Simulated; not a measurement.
# Pt2Br: a trial structure relaxed

Where does this trial cell of Pt2Br go when cell and atoms are let free?

Computed with an electronic-structure code (DFT PBE, scalar-relativistic, plane waves, PAW, unless a step's input says otherwise).

### Step 1. Starting point

Symmetry: Fm-3m, No. 225, cubic system. Conventional cell: a = 6.345 Å, b = 6.345 Å, c = 6.345 Å, α = 90.00°, β = 90.00°, γ = 90.00°. Pt (site symmetry -43m) is surrounded by 4 Br at 2.75 Å. Br (site symmetry m-3m) has 8 Pt at 2.75 Å as nearest neighbours.

Structure file:

```xyz
3
Lattice="0.0000 3.1723 3.1723 3.1723 0.0000 3.1723 3.1723 3.1723 0.0000" Properties=species:S:1:pos:R:3 pbc="T T T"
Pt    1.5862    1.5862    1.5862
Pt    4.7585    4.7585    4.7585
Br    0.0000    0.0000    0.0000
```

Recipe of the guess: species swapped into a database cell of In2Pt (Fm-3m, No. 225), with Pt on the In sites and Br on the Pt sites. The dimensions are guesses.

### Step 2. A first look at the guess

Input file input.yaml:

```yaml
crystal:
  lattice:
    - [0.0, 3.17234157, 3.17234157]
    - [3.17234157, 0.0, 3.17234157]
    - [3.17234157, 3.17234157, 0.0]
  atoms:
    - { symbol: Pt, position: [0.25, 0.25, 0.25] }
    - { symbol: Pt, position: [0.75, 0.75, 0.75] }
    - { symbol: Br, position: [0.0, 0.0, 0.0] }
basis:
  ecutwfc: 420
kpoints:
  mp_grid: { grid: [6, 6, 6] }
hamiltonian:
  xc: pbe
scf:
  occupations: { method: gaussian, width: 0.1 }
  lower_state_search: "off"
output:
  forces: true
  stress: true
  eigenvalues: true
```

Command:

```sh
> dft run input.yaml --threads 1 --pin off --max-ram 2560MiB --backend cpu --events-out ev --progress --plain --runs-dir out
```

Output, shortened:

```text
Warning: RAYON_NUM_THREADS=1 ignored (pool sized by the plan → 1); use --threads N
[...]
Pseudopotentials: kind: paw
Pseudopotential: Pt, paw, valence charge 18, recommended cutoff 420 eV (normal), Pt.paw
Pseudopotential: Br, paw, valence charge 7, recommended cutoff 420 eV (normal), Br.paw
Functional definition: PBE
[...]
Crystal: 3 atoms, lattice volume = 63.851 Å³
Basis set: ecut = 420 eV, 1243 PW (Γ), exchange–correlation on 60×60×60 points (8 copies of the dense FFT grid, shifted against one another)
Bands: 26, of which v1, the nominal top of the filled ones, is band 22 counted from 1 (21 counted from 0)
Symmetry: 48 space group operations
Space group: Fm-3m (ITA 225), of the structure as read, at distance tolerance 4.0e-5 Å
k-points: 16 of 216
[...]
SCF iter   1: F=—  HF=-27825.887379 eV  |F-HF|=—  |Δ(HF+E_count)|=         —  Δρ=1.01e-2  dr2=1.64e-2  ethr=1.77e-3  ⟨swp⟩=5.9  Hψ=1720  notcnv=0
[...]
SCF iter   7: F=-27825.887946 eV  HF=-27825.887946 eV  |F-HF|=6.73e-10  |Δ(HF+E_count)|=   2.22e-8  Δρ=9.47e-7  dr2=4.30e-10  ethr=9.08e-11  ⟨swp⟩=2.8  Hψ=1478  notcnv=0
[...]
SCF converged after 7 iterations
Free energy (F): -27825.887946 eV
[...]
E sigma→0 (E₀):  -27825.877004 eV
Entropy (-TS):   -0.021885 eV (-7.295 meV/atom)
Fermi energy:    12.926112 eV
[...]
--- Forces (eV/Å), atoms counted from 1 ---
  atom   1  Pt     0.00000000    -0.00000000    -0.00000000
  atom   2  Pt    -0.00000000    -0.00000000     0.00000000
  atom   3  Br    -0.00000000     0.00000000     0.00000000
[...]
--- Stress (GPa, compression-positive) ---
       -6.027114      -0.000000       0.000000
       -0.000000      -6.027114       0.000000
        0.000000      -0.000000      -6.027114
  P = ⅓ Tr σ = -6.0271 GPa (-60.271 kbar)
--- Band table (eV; the first three rows and the last of 16) ---
  k-point 0: bands = ["-84.4349", "-84.4307", "-38.7325", "-38.7325", "-38.7325", "-38.6886", "-38.6886", "-38.6886", "-4.6005", "6.4076", "6.4076", "6.4076", "9.2957", "9.2957", "9.6441", "11.7716", "11.7716", "11.7716", "12.7758", "12.7758", "13.0895", "13.0895", "13.0895", "16.9692", [...]
[...]
```

Run time: 1.9 s. Hardware: 1 thread of Arm Neoverse V1, shared host; peak memory 0.3 GiB.

The probe gives pressure -6.0 GPa, largest force 0.00 eV/Å, gap on this mesh none (metal). A cheap, loose relaxation comes first.

### Step 3. Spin check on a coarse mesh

input.yaml, as its differences from that of step 2:

```diff
@@ -6,4 +6,4 @@
   atoms:
-    - { symbol: Pt, position: [0.25, 0.25, 0.25] }
-    - { symbol: Pt, position: [0.75, 0.75, 0.75] }
+    - { symbol: Pt, position: [0.25, 0.25, 0.25], spin: 1.0 }
+    - { symbol: Pt, position: [0.75, 0.75, 0.75], spin: 1.0 }
     - { symbol: Br, position: [0.0, 0.0, 0.0] }
@@ -22 +22,4 @@
   eigenvalues: true
+  populations: true
+magnetization:
+  spin_polarized: true
```

Command:

```sh
> dft run input.yaml --threads 1 --pin off --max-ram 2560MiB --backend cpu --events-out ev --progress --plain --runs-dir out
```

Output, shortened:

```text
[...]
SCF converged after 17 iterations
Magnetization: 0.0000 μB (21.5000 up, 21.5000 down)
Absolute magnetization: 0.0000 μB (∫|ρ↑−ρ↓|, with the PAW one-centre terms)
Spin contamination: 0.0000 ħ² per cell (⟨S²⟩ above its minimum at these occupations)
Per-site moments (μB) at R_I (Å): [(-1.4991245755682015e-7, 1.1332729605043317), (-1.4991245764886214e-7, 1.1332729605043317), (3.5228556200106147e-7, 1.1332729605043317)]
Free energy (F): -27825.887946 eV
[...]
E sigma→0 (E₀):  -27825.877004 eV
Entropy (-TS):   -0.021885 eV (-7.295 meV/atom)
Fermi energy:    12.926122 eV
[...]
--- Forces (eV/Å), atoms counted from 1 ---
  atom   1  Pt    -0.00000000     0.00000000     0.00000000
  atom   2  Pt    -0.00000000     0.00000000     0.00000000
  atom   3  Br    -0.00000000     0.00000000     0.00000000
[...]
--- Stress (GPa, compression-positive) ---
       -6.027140      -0.000000      -0.000000
        0.000000      -6.027140       0.000000
        0.000000       0.000000      -6.027140
  P = ⅓ Tr σ = -6.0271 GPa (-60.271 kbar)
--- Band table (eV; the first three rows and the last of 32) ---
  k-point 0 ↑: bands = ["-84.4348", "-84.4307", "-38.7325", "-38.7325", "-38.7325", "-38.6886", "-38.6886", "-38.6886", "-4.6005", "6.4076", "6.4076", "6.4076", "9.2957", "9.2957", "9.6442", "11.7716", "11.7716", "11.7716", "12.7758", "12.7758", "13.0895", "13.0895", "13.0895", "16.9692", [...]
--- Löwdin populations: 3 sites ---
  site symbol       q [e]    m [muB]
     0     Pt     17.9591     0.0000
     1     Pt     17.9591     0.0000
     2     Br      6.7774     0.0000
  spilling = 0.007079 (of n_electrons = 43.000000)
```

Run time: 6.5 s. Hardware: 1 thread of Arm Neoverse V1, shared host; peak memory 0.32 GiB.

By site:

```csv
atom,Löwdin electrons
Pt1,17.96
Pt2,17.96
Br3,6.78
```

The Löwdin counts miss 0.30 of the 43 electrons, which the atomic orbitals do not span, so they are no charges.

The same cell is solved with trial moments on Pt. The largest site moment that stays is 0.00 μB and the cell's total 0.00 μB. The workflow keeps spin only above 0.25 μB on a site, so the next run goes without spin.

### Step 4. A loose first relaxation

Input file input.yaml:

```yaml
crystal:
  lattice:
    - [0.0, 3.17234157, 3.17234157]
    - [3.17234157, 0.0, 3.17234157]
    - [3.17234157, 3.17234157, 0.0]
  atoms:
    - { symbol: Pt, position: [0.25, 0.25, 0.25] }
    - { symbol: Pt, position: [0.75, 0.75, 0.75] }
    - { symbol: Br, position: [0.0, 0.0, 0.0] }
basis:
  ecutwfc: 420
kpoints:
  mp_grid: { grid: [6, 6, 6] }
hamiltonian:
  xc: pbe
scf:
  occupations: { method: gaussian, width: 0.1 }
  lower_state_search: "off"
output:
  forces: true
  stress: true
  eigenvalues: true
relax:
  adjacent_minimum: "off"
  f_tol: 0.04
  max_steps: 70
  cell: { stress_tol: 0.4 }
```

Command:

```sh
> dft run input.yaml --threads 1 --pin off --max-ram 2560MiB --backend cpu --events-out ev --progress --plain --runs-dir out
```

Output:

```text
Warning: RAYON_NUM_THREADS=1 ignored (pool sized by the plan → 1); use --threads N
Engine: dft, aarch64-unknown-linux-gnu
[... 4 set-up lines as earlier in the session ...]
  parameter kappa = 0.804
  parameter beta = 0.06672455060314922
  exchange = pbe_x(kappa = kappa, mu = beta*pi^2/3)
  correlation = pbe_c(beta = beta)
Crystal: 3 atoms, lattice volume = 63.851 Å³
Basis set: ecut = 420 eV, 1243 PW (Γ), exchange–correlation on 60×60×60 points (8 copies of the dense FFT grid, shifted against one another)
Bands: 26, of which v1, the nominal top of the filled ones, is band 22 counted from 1 (21 counted from 0)
[... 2 set-up lines as earlier in the session ...]
k-points: 16 of 216
Non-local potential: Pt, projectors of the file, l = 0: 3, l = 1: 2, l = 2: 2, l = 3: 1
Non-local potential: Br, projectors of the file, l = 0: 2, l = 1: 2, l = 2: 2
PAW form: soft (Blöchl's): semilocal exchange-correlation on the pseudo side does not see the compensation charge
PAW one-centre angular grid: Pt, 590 points (default); XC on 64 Gauss nodes
PAW one-centre angular grid: Br, 110 points (default); XC on 64 Gauss nodes
Initial density: superposition of atomic densities (neutral atoms: chi_scale 0, normalization atom), corrected by the library's trained network
Initial wavefunctions: pseudopotential atomic-orbital guess
Functional: x = pbe(κ = 0.804, μ = 0.2195149727645171), c = pbe(β = 0.06672455060314922)
SCF iter   1: F=—  HF=-27825.887379 eV  |F-HF|=—  |Δ(HF+E_count)|=         —  Δρ=1.01e-2  dr2=1.64e-2  ethr=1.77e-3  ⟨swp⟩=5.9  Hψ=1720  notcnv=0
preconditioner: auto → LDOS  [metal: Δε(μ)=0.013 eV  Ē_g=7.282 eV  σ=0.100 eV  W_gap=0.07  n_scr=14 (ndim 8)  ℏωp=24.1 eV  f_vac=0.040  D(μ)=4.22/eV (n_scr^D=58)  β→1.0]
SCF iter   2: F=—  HF=-27825.888015 eV  |F-HF|=—  |Δ(HF+E_count)|=   6.35e-4  Δρ=1.27e-3  dr2=1.22e-3  ethr=3.81e-5  ⟨swp⟩=2.1  Hψ=717  notcnv=0
SCF iter   3: F=—  HF=-27825.888021 eV  |F-HF|=—  |Δ(HF+E_count)|=   6.66e-6  Δρ=4.99e-4  dr2=3.07e-4  ethr=2.83e-6  ⟨swp⟩=2.6  Hψ=602  notcnv=0
SCF iter   4: F=—  HF=-27825.887981 eV  |F-HF|=—  |Δ(HF+E_count)|=   3.98e-5  Δρ=4.33e-4  dr2=1.56e-4  ethr=7.13e-7  ⟨swp⟩=2.1  Hψ=636  notcnv=0
SCF iter   5: F=—  HF=-27825.887942 eV  |F-HF|=—  |Δ(HF+E_count)|=   3.92e-5  Δρ=5.29e-5  dr2=1.50e-6  ethr=3.62e-7  ⟨swp⟩=2.1  Hψ=569  notcnv=0
SCF iter   6: F=—  HF=-27825.887946 eV  |F-HF|=—  |Δ(HF+E_count)|=   3.83e-6  Δρ=8.83e-6  dr2=3.92e-8  ethr=2.33e-10  ⟨swp⟩=5.0  Hψ=2177  notcnv=0
SCF iter   7: F=-27825.887946 eV  HF=-27825.887946 eV  |F-HF|=6.95e-10  |Δ(HF+E_count)|=   2.22e-8  Δρ=9.42e-7  dr2=4.25e-10  ethr=9.12e-11  ⟨swp⟩=2.8  Hψ=1478  notcnv=0
SCF 1 converged in 7 iterations: F = -27825.887946 eV  dr2 = 4.25e-10
relax step   1: F+E_penalty+E_count = -27825.88794615 eV  Δ(F+E_penalty+E_count) = +0.000e0 eV  max|allowed force component| = 2.776e-17 eV/Å  Δτ_max = 0.0000 Å  P = -6.027 GPa  Ω = 63.851 Å³  (7 SCF iters, dr2 threshold 1.00e-7 eV, accepted)
Crystal: 3 atoms, lattice volume = 55.478 Å³
Basis set: ecut = 420 eV, 1067 PW (Γ), exchange–correlation on 60×60×60 points (8 copies of the dense FFT grid, shifted against one another)
Initial density: handed on by an earlier stage of this run
Initial wavefunctions: those handed on with the density
iter 1 solved again at ethr=6.12e-5 eV; its pass at ethr=3.10e-3 eV (dr2=2.63e-2 eV) is discarded
SCF iter   1: F=—  HF=-27825.881038 eV  |F-HF|=—  |Δ(HF+E_count)|=         —  Δρ=6.11e-3  dr2=2.65e-2  ethr=6.12e-5  ⟨swp⟩=1.1  Hψ=2396  notcnv=0
preconditioner: auto → LDOS  [metal: Δε(μ)=0.055 eV  Ē_g=8.165 eV  σ=0.100 eV  W_gap=0.30  n_scr=14 (ndim 8)  ℏωp=25.9 eV  f_vac=0.024  D(μ)=3.59/eV (n_scr^D=26)  β→1.0]
SCF iter   2: F=—  HF=-27825.876638 eV  |F-HF|=—  |Δ(HF+E_count)|=   4.40e-3  Δρ=4.38e-3  dr2=1.48e-2  ethr=6.12e-5  ⟨swp⟩=2.0  Hψ=621  notcnv=0
SCF iter   3: F=—  HF=-27825.874585 eV  |F-HF|=—  |Δ(HF+E_count)|=   2.05e-3  Δρ=1.80e-3  dr2=3.48e-3  ethr=3.44e-5  ⟨swp⟩=2.4  Hψ=653  notcnv=0
SCF iter   4: F=—  HF=-27825.873649 eV  |F-HF|=—  |Δ(HF+E_count)|=   9.36e-4  Δρ=8.96e-4  dr2=6.52e-4  ethr=8.08e-6  ⟨swp⟩=2.4  Hψ=621  notcnv=0
SCF iter   5: F=—  HF=-27825.873497 eV  |F-HF|=—  |Δ(HF+E_count)|=   1.52e-4  Δρ=1.41e-4  dr2=1.75e-5  ethr=1.52e-6  ⟨swp⟩=2.4  Hψ=597  notcnv=0
SCF iter   6: F=—  HF=-27825.873503 eV  |F-HF|=—  |Δ(HF+E_count)|=   6.10e-6  Δρ=1.71e-5  dr2=1.93e-7  ethr=6.98e-10  ⟨swp⟩=6.2  Hψ=2267  notcnv=0
SCF iter   7: F=-27825.873503 eV  HF=-27825.873503 eV  |F-HF|=9.82e-11  |Δ(HF+E_count)|=   3.01e-8  Δρ=1.45e-6  dr2=1.26e-9  ethr=4.48e-10  ⟨swp⟩=3.0  Hψ=1467  notcnv=0
SCF 2 converged in 7 iterations: F = -27825.873503 eV  dr2 = 1.26e-9
relax step   2: F+E_penalty+E_count = -27825.87350331 eV  Δ(F+E_penalty+E_count) = +1.444e-2 eV  max|allowed force component| = 1.820e-16 eV/Å  Δτ_max = 0.0000 Å  P = +8.951 GPa  Ω = 55.478 Å³  energy of the carried Pulay correction = +1.889e-3 eV  (7 SCF iters, dr2 threshold 3.00e-7 eV, rejected (line search))
Crystal: 3 atoms, lattice volume = 60.196 Å³
iter 1 solved again at ethr=2.20e-5 eV; its pass at ethr=3.10e-3 eV (dr2=9.47e-3 eV) is discarded
SCF iter   1: F=—  HF=-27825.976875 eV  |F-HF|=—  |Δ(HF+E_count)|=         —  Δρ=3.52e-3  dr2=9.66e-3  ethr=2.20e-5  ⟨swp⟩=2.5  Hψ=2414  notcnv=0
preconditioner: auto → LDOS  [metal: Δε(μ)=0.001 eV  Ē_g=7.653 eV  σ=0.100 eV  W_gap=0.00  n_scr=14 (ndim 8)  ℏωp=24.9 eV  f_vac=0.029  D(μ)=4.00/eV (n_scr^D=50)  β→1.0]
SCF iter   2: F=—  HF=-27825.975441 eV  |F-HF|=—  |Δ(HF+E_count)|=   1.43e-3  Δρ=2.45e-3  dr2=5.21e-3  ethr=2.20e-5  ⟨swp⟩=2.0  Hψ=618  notcnv=0
SCF iter   3: F=—  HF=-27825.974825 eV  |F-HF|=—  |Δ(HF+E_count)|=   6.17e-4  Δρ=1.03e-3  dr2=1.25e-3  ethr=1.21e-5  ⟨swp⟩=2.4  Hψ=646  notcnv=0
SCF iter   4: F=—  HF=-27825.974510 eV  |F-HF|=—  |Δ(HF+E_count)|=   3.15e-4  Δρ=5.88e-4  dr2=3.03e-4  ethr=2.91e-6  ⟨swp⟩=2.6  Hψ=627  notcnv=0
SCF iter   5: F=—  HF=-27825.974451 eV  |F-HF|=—  |Δ(HF+E_count)|=   5.91e-5  Δρ=1.12e-4  dr2=1.16e-5  ethr=7.04e-7  ⟨swp⟩=2.3  Hψ=597  notcnv=0
SCF iter   6: F=—  HF=-27825.974454 eV  |F-HF|=—  |Δ(HF+E_count)|=   3.21e-6  Δρ=1.07e-5  dr2=9.37e-8  ethr=2.71e-8  ⟨swp⟩=2.2  Hψ=577  notcnv=0
SCF iter   7: F=—  HF=-27825.974457 eV  |F-HF|=—  |Δ(HF+E_count)|=   2.67e-6  Δρ=1.30e-6  dr2=1.44e-9  ethr=4.47e-12  ⟨swp⟩=4.2  Hψ=2044  notcnv=0
SCF iter   8: F=-27825.974457 eV  HF=-27825.974457 eV  |F-HF|=0.00e0  |Δ(HF+E_count)|=  6.18e-11  Δρ=3.48e-7  dr2=2.47e-11  ethr=3.35e-12  ⟨swp⟩=2.9  Hψ=1436  notcnv=0
SCF 3 converged in 8 iterations: F = -27825.974457 eV  dr2 = 2.47e-11
relax step   3: F+E_penalty+E_count = -27825.97445655 eV  Δ(F+E_penalty+E_count) = -8.651e-2 eV  max|allowed force component| = 2.560e-16 eV/Å  Δτ_max = 0.0000 Å  P = -1.148 GPa  Ω = 60.196 Å³  energy of the carried Pulay correction = +7.931e-4 eV  (8 SCF iters, accepted)
Crystal: 3 atoms, lattice volume = 59.531 Å³
Basis set: ecut = 420 eV, 1211 PW (Γ), exchange–correlation on 60×60×60 points (8 copies of the dense FFT grid, shifted against one another)
iter 1 solved again at ethr=4.96e-7 eV; its pass at ethr=3.10e-3 eV (dr2=2.13e-4 eV) is discarded
SCF iter   1: F=—  HF=-27825.977120 eV  |F-HF|=—  |Δ(HF+E_count)|=         —  Δρ=4.93e-4  dr2=2.00e-4  ethr=4.96e-7  ⟨swp⟩=3.0  Hψ=2408  notcnv=0
preconditioner: auto → LDOS  [metal: Δε(μ)=0.009 eV  Ē_g=7.687 eV  σ=0.100 eV  W_gap=0.05  n_scr=14 (ndim 8)  ℏωp=25.0 eV  f_vac=0.028  D(μ)=3.93/eV (n_scr^D=50)  β→1.0]
SCF iter   2: F=—  HF=-27825.977088 eV  |F-HF|=—  |Δ(HF+E_count)|=   3.24e-5  Δρ=3.65e-4  dr2=1.13e-4  ethr=4.66e-7  ⟨swp⟩=2.0  Hψ=618  notcnv=0
SCF iter   3: F=—  HF=-27825.977073 eV  |F-HF|=—  |Δ(HF+E_count)|=   1.43e-5  Δρ=1.51e-4  dr2=2.70e-5  ethr=2.63e-7  ⟨swp⟩=2.4  Hψ=634  notcnv=0
SCF iter   4: F=—  HF=-27825.977066 eV  |F-HF|=—  |Δ(HF+E_count)|=   6.87e-6  Δρ=7.73e-5  dr2=5.38e-6  ethr=6.27e-8  ⟨swp⟩=2.2  Hψ=584  notcnv=0
SCF iter   5: F=-27825.977065 eV  HF=-27825.977065 eV  |F-HF|=1.46e-7  |Δ(HF+E_count)|=   1.16e-6  Δρ=1.34e-5  dr2=1.69e-7  ethr=6.98e-10  ⟨swp⟩=3.7  Hψ=1771  notcnv=0
SCF 4 converged in 5 iterations: F = -27825.977065 eV  dr2 = 1.69e-7
relax step   4: F+E_penalty+E_count = -27825.97706518 eV  Δ(F+E_penalty+E_count) = -2.609e-3 eV  max|allowed force component| = 2.375e-16 eV/Å  Δτ_max = 0.0000 Å  P = -0.022 GPa  Ω = 59.531 Å³  energy of the carried Pulay correction = +9.425e-4 eV  (5 SCF iters, dr2 threshold 3.00e-7 eV, accepted)
Initial wavefunctions: pseudopotential atomic-orbital guess (no wavefunctions were taken with the density)
iter 1 solved again at ethr=1.09e-7 eV; its pass at ethr=3.10e-3 eV (dr2=4.67e-5 eV) is discarded
SCF iter   1: F=—  HF=-27825.975945 eV  |F-HF|=—  |Δ(HF+E_count)|=         —  Δρ=1.53e-4  dr2=2.63e-6  ethr=1.09e-7  ⟨swp⟩=3.9  Hψ=3077  notcnv=0
preconditioner: auto → LDOS  [metal: Δε(μ)=0.009 eV  Ē_g=7.688 eV  σ=0.100 eV  W_gap=0.05  n_scr=14 (ndim 8)  ℏωp=25.0 eV  f_vac=0.028  D(μ)=3.93/eV (n_scr^D=50)  β→1.0]
SCF iter   2: F=—  HF=-27825.975939 eV  |F-HF|=—  |Δ(HF+E_count)|=   5.83e-6  Δρ=3.33e-5  dr2=3.95e-7  ethr=6.11e-9  ⟨swp⟩=2.0  Hψ=759  notcnv=0
SCF iter   3: F=—  HF=-27825.975939 eV  |F-HF|=—  |Δ(HF+E_count)|=   1.37e-7  Δρ=1.10e-5  dr2=8.90e-8  ethr=9.18e-10  ⟨swp⟩=2.0  Hψ=759  notcnv=0
SCF iter   4: F=—  HF=-27825.975939 eV  |F-HF|=—  |Δ(HF+E_count)|=   1.31e-8  Δρ=3.99e-6  dr2=1.68e-8  ethr=2.07e-10  ⟨swp⟩=2.8  Hψ=620  notcnv=0
SCF iter   5: F=-27825.975939 eV  HF=-27825.975939 eV  |F-HF|=1.63e-9  |Δ(HF+E_count)|=   3.27e-9  Δρ=1.28e-6  dr2=1.82e-9  ethr=4.47e-12  ⟨swp⟩=4.0  Hψ=1643  notcnv=0
SCF 5 converged in 5 iterations: F = -27825.975939 eV  dr2 = 1.82e-9
relax step   5: F+E_penalty+E_count = -27825.97593899 eV  Δ(F+E_penalty+E_count) = +1.126e-3 eV  max|allowed force component| = 2.837e-16 eV/Å  Δτ_max = 0.0000 Å  P = -0.011 GPa  Ω = 59.531 Å³  stress off target by 1.06e-2 GPa  SCF on the basis re-selected at this cell (its energy is not comparable with the rows above)  (5 SCF iters)
basis re-selected at this cell: Δ(F+E_penalty+E_count) = +1.126e-3 eV, ΔP = +0.012 GPa vs the last step (what re-selecting the basis moved, of the pressure what is left beyond the Pulay correction that the steps carried, after the strain that the cell walked since its last selection, with what the two solves' SCF thresholds leave and, on support functions, any second-order correction that the steps lacked; it is no measure of the basis error at this ecutwfc). This SCF's stress stands 1.06e-2 GPa from its target on what of the cell is left free (relax.cell.stress_tol is 4.00e-1 GPa) and its largest allowed force component is 2.84e-16 eV/Å (relax.f_tol is 4.00e-2 eV/Å): within both
SCF converged after 5 iterations
Free energy (F): -27825.975939 eV
Harris-Foulkes:  -27825.975939 eV  (|F-HF|=1.63e-9)
Internal energy: -27825.956270 eV  (E = F + TS)
E sigma→0 (E₀):  -27825.966105 eV
Entropy (-TS):   -0.019669 eV (-6.556 meV/atom)
Fermi energy:    14.393728 eV
--- Per-component energies (eV) ---
  E_band       = -511.849359
  E_kinetic    = 1408.959757
  E_local      = -4433.846326  (includes V_loc(G=0)·N_el)
  E_nonlocal   = 475.278615
  E_hartree    = 1666.767097
  E_xc         = -783.615184
  E_vxc        = -703.804918  (∫ρ·V_xc dr)
  E_paw        = -21157.704198  (= ΣΔE_a)
  E_vpaw       = -591.968793  (= ΣTr[D̂ρ^β])
  E_aug_tail   = 0.000383  (compensation charges beyond the density's cutoff)
  E_ewald      = -5001.796414
  E_smearing   = -0.019669  (= −TS)
  E_closure    = -0.000000  (closes the sum)
  Σ components = -27825.975939   (vs F -27825.975939, Δ=0.00e0)
--- Forces (eV/Å), atoms counted from 1 ---
  atom   1  Pt    -0.00000000    -0.00000000    -0.00000000
  atom   2  Pt     0.00000000     0.00000000     0.00000000
  atom   3  Br    -0.00000000     0.00000000    -0.00000000
  max |Σ_I F_I| component: 9.25e-18 eV/Å
--- Stress (GPa, compression-positive) ---
       -0.010561       0.000000       0.000000
        0.000000      -0.010561       0.000000
        0.000000       0.000000      -0.010561
  P = ⅓ Tr σ = -0.0106 GPa (-0.106 kbar)
--- Band table (eV; the first three rows and the last of 16) ---
  k-point 0: bands = ["-83.2064", "-83.2003", "-37.5174", "-37.5174", "-37.5174", "-37.4587", "-37.4587", "-37.4587", "-3.6196", "7.2858", "7.2858", "7.2858", "10.2688", "10.2688", "10.9522", "13.0598", "13.0598", "13.0598", "14.2023", "14.2023", "14.5988", "14.5988", "14.5988", "18.3307", "18.3307", "18.3307"]
  k-point 1: bands = ["-83.2060", "-83.2007", "-37.5138", "-37.5135", "-37.5135", "-37.4630", "-37.4627", "-37.4627", "-3.5517", "7.0272", "7.3697", "7.3697", "10.4462", "10.4462", "11.6817", "12.5711", "12.7950", "12.7950", "13.7032", "13.7032", "14.3869", "14.6380", "14.6380", "17.0524", "19.0675", "19.0675"]
  k-point 2: bands = ["-83.2048", "-83.2018", "-37.5038", "-37.5029", "-37.5029", "-37.4745", "-37.4736", "-37.4736", "-3.4133", "6.7297", "7.5531", "7.5531", "10.9595", "10.9595", "11.9063", "12.2455", "12.2455", "12.7869", "12.7869", "12.9021", "13.0990", "14.7329", "14.7329", "17.2927", "20.1610", "20.1610"]
  k-point 15: bands = ["-83.2038", "-83.2028", "-37.5298", "-37.5261", "-37.5065", "-37.4707", "-37.4514", "-37.4486", "-3.2567", "6.5031", "7.4190", "8.0079", "10.7477", "10.9065", "11.0624", "11.9824", "12.3431", "12.4020", "12.4708", "12.9715", "13.8828", "14.0728", "17.2888", "17.6761", "18.0528", "20.1758"]
--- Relaxed structure (4 steps of the walk, 3 accepted, 1 SCFs on fresh bases) ---
  F+E_penalty+E_count = -27825.97593899 eV   max|allowed force component| = 2.837e-16 eV/Å   (the final SCF, on the basis selected at the relaxed cell)
  cell:  # Å, volume = 59.5307 Å³
    - [2.292917421885471e-34, 3.099109698060445, 3.099109698060445]
    - [3.099109698060445, 9.299053952951996e-34, 3.099109698060445]
    - [3.099109698060445, 3.099109698060445, 5.22275633371798e-34]
  atoms:
    - { symbol: Pt, position: [0.25, 0.25, 0.25] }
    - { symbol: Pt, position: [0.75, 0.75, 0.75] }
    - { symbol: Br, position: [9.52283406676132e-35, -1.1567582056746595e-34, 5.032820439267881e-35] }
```

Wall time 9.7 s (1 thread of Arm Neoverse V1, shared host); peak memory 0.32 GiB.

Relaxation path:

| step | E - E(step 1) (eV/cell) | largest force component (eV/Å) | pressure (GPa) | volume (Å³) |
| --- | --- | --- | --- | --- |
| 1 | 0.0000 | 0.0000 | -6.03 | 63.85 |
| 2 | 0.0144 | 0.0000 | 8.95 | 55.48 |
| 3 | -0.0865 | 0.0000 | -1.15 | 60.20 |
| 4 | -0.0891 | 0.0000 | -0.02 | 59.53 |
| 5 | -0.0880 | 0.0000 | -0.01 | 59.53 |

Step 1 is the start. Step 5 repeats the geometry before it on a plane-wave basis chosen anew for that cell, so its energy need not be comparable with the rows above. Step 2 was tried and not accepted.

Lengths and angles in the start's conventional setting:

|  | before | after | change |
| --- | --- | --- | --- |
| a (Å) | 6.345 | 6.198 | -2.3 % |
| b (Å) | 6.345 | 6.198 | -2.3 % |
| c (Å) | 6.345 | 6.198 | -2.3 % |
| volume (Å³/atom) | 21.28 | 19.84 | -6.8 % |
| shortest distance (Å) | 2.747 | 2.684 | -2.3 % |
| space group (0.01 Å) | Fm-3m | Fm-3m | same |

The run keeps the 48 symmetry operations of the start, so it could not have lowered the symmetry.

(Part 1 of 2 ends here.)
